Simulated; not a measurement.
**Ca2Si2Ge3: a trial structure relaxed**

Aim: relax a trial structure of Ca2Si2Ge3 and see where it ends.

Program: an electronic-structure code. Level of theory: DFT PBE, scalar-relativistic, plane waves, PAW. These are calculated values, not measurements.

1 further run of the same task is left out (it didn't finish).

### Step 1. Starting point

It takes space group P6/mmm (No. 191, hexagonal). Conventional cell: a = 4.744 Å, b = 4.744 Å, c = 8.336 Å, α = 90.00°, β = 90.00°, γ = 120.00°. Ca (site symmetry 6/mmm) has 2 Si at 2.08 Å as nearest neighbours. Around Ca (site symmetry 6/mmm) lie 2 Si at 2.09 Å and 6 Ge at 2.37 Å. Around Si (site symmetry 6mm) lie 2 Ca at 2.08 to 2.09 Å. Around Ge (site symmetry mmm) lie 2 Ca at 2.37 Å and 4 Ge at 2.37 Å.

Structure file:

```cif
data_structure
_symmetry_space_group_name_H-M 'P 1'
_symmetry_Int_Tables_number 1
_cell_length_a 4.7445
_cell_length_b 4.7445
_cell_length_c 8.3359
_cell_angle_alpha 90.000
_cell_angle_beta 90.000
_cell_angle_gamma 120.000
_cell_volume 162.50
loop_
_atom_site_label
_atom_site_type_symbol
_atom_site_fract_x
_atom_site_fract_y
_atom_site_fract_z
_atom_site_occupancy
Ca1 Ca 0.00000 0.00000 0.50000 1
Ca2 Ca 0.00000 0.00000 0.00000 1
Si1 Si 0.00000 0.00000 0.25028 1
Si2 Si 0.00000 0.00000 0.74972 1
Ge1 Ge 0.50000 0.00000 0.00000 1
Ge2 Ge 0.00000 0.50000 0.00000 1
Ge3 Ge 0.50000 0.50000 0.00000 1
```

A structure generator made this guess: random cell by space group and Wyckoff sites (P6/mmm, No. 191). The dimensions are guesses.

### Step 2. The guess as it stands, on a coarse mesh

Input file input.yaml:

```yaml
crystal:
  lattice:
    - [4.74446868, 0.0, 0.0]
    - [-2.37223434, 4.10883041, 0.0]
    - [0.0, 0.0, 8.33589178]
  atoms:
    - { symbol: Ca, position: [0.0, 0.0, 0.5] }
    - { symbol: Ca, position: [0.0, 0.0, 0.0] }
    - { symbol: Si, position: [0.0, 0.0, 0.25027734] }
    - { symbol: Si, position: [0.0, 0.0, 0.74972266] }
    - { symbol: Ge, position: [0.5, 0.0, 0.0] }
    - { symbol: Ge, position: [0.0, 0.5, 0.0] }
    - { symbol: Ge, position: [0.5, 0.5, 0.0] }
basis:
  ecutwfc: 420
kpoints:
  mp_grid: { grid: [6, 6, 2] }
hamiltonian:
  xc: pbe
scf:
  occupations: { method: gaussian, width: 0.1 }
  lower_state_search: "off"
output:
  forces: true
  stress: true
  eigenvalues: true
```

Command:

```sh
dft run input.yaml --threads 1 --pin off --max-ram 2048MiB --backend cpu --events-out ev --progress --plain --runs-dir out
```

Standard output (excerpt; [...] marks lines left out):

```text
Warning: RAYON_NUM_THREADS=1 ignored (pool sized by the plan → 1); use --threads N
[...]
Pseudopotentials: kind: paw
Pseudopotential: Ca, paw, valence charge 10, recommended cutoff 420 eV (normal), Ca.paw
Pseudopotential: Si, paw, valence charge 4, recommended cutoff 420 eV (normal), Si.paw
Pseudopotential: Ge, paw, valence charge 14, recommended cutoff 420 eV (normal), Ge.paw
Functional definition: PBE
[...]
Crystal: 7 atoms, lattice volume = 162.502 Å³
Basis set: ecut = 420 eV, 3141 PW (Γ), exchange–correlation on 64×64×120 points (8 copies of the dense FFT grid, shifted against one another)
Bands: 42, of which v1, the nominal top of the filled ones, is band 35 counted from 1 (34 counted from 0)
[...]
Free energy (F): -17771.308137 eV
[...]
E sigma→0 (E₀):  -17771.299224 eV
Entropy (-TS):   -0.017828 eV (-2.547 meV/atom)
Fermi energy:    7.355155 eV
[...]
--- Forces (eV/Å), atoms counted from 1 ---
  atom   1  Ca     0.00000000    -0.00000000     0.00000000
  atom   2  Ca    -0.00000000     0.00000000     0.00000000
  atom   3  Si    -0.00000000     0.00000000    -1.83008596
  atom   4  Si     0.00000000     0.00000000     1.83008596
  atom   5  Ge    -0.00000000     0.00000000     0.00000000
  atom   6  Ge     0.00000000     0.00000000     0.00000000
  atom   7  Ge     0.00000000    -0.00000000     0.00000000
[...]
--- Stress (GPa, compression-positive) ---
       34.515808       0.000000       0.000000
        0.000000      34.515808       0.000000
        0.000000       0.000000      53.034184
  P = ⅓ Tr σ = 40.6886 GPa (406.886 kbar)
--- Band table (eV; the first three rows and the last of 14) ---
[...]
```

Wall time 5.1 s (1 thread of Intel Xeon Platinum 8488C (Sapphire Rapids), shared host); peak memory 0.49 GiB.

From the probe: pressure 40.7 GPa, largest force 1.83 eV/Å, gap on this mesh none (metal). A cheap, loose relaxation comes first.

(Continued in part 2 of 3.)
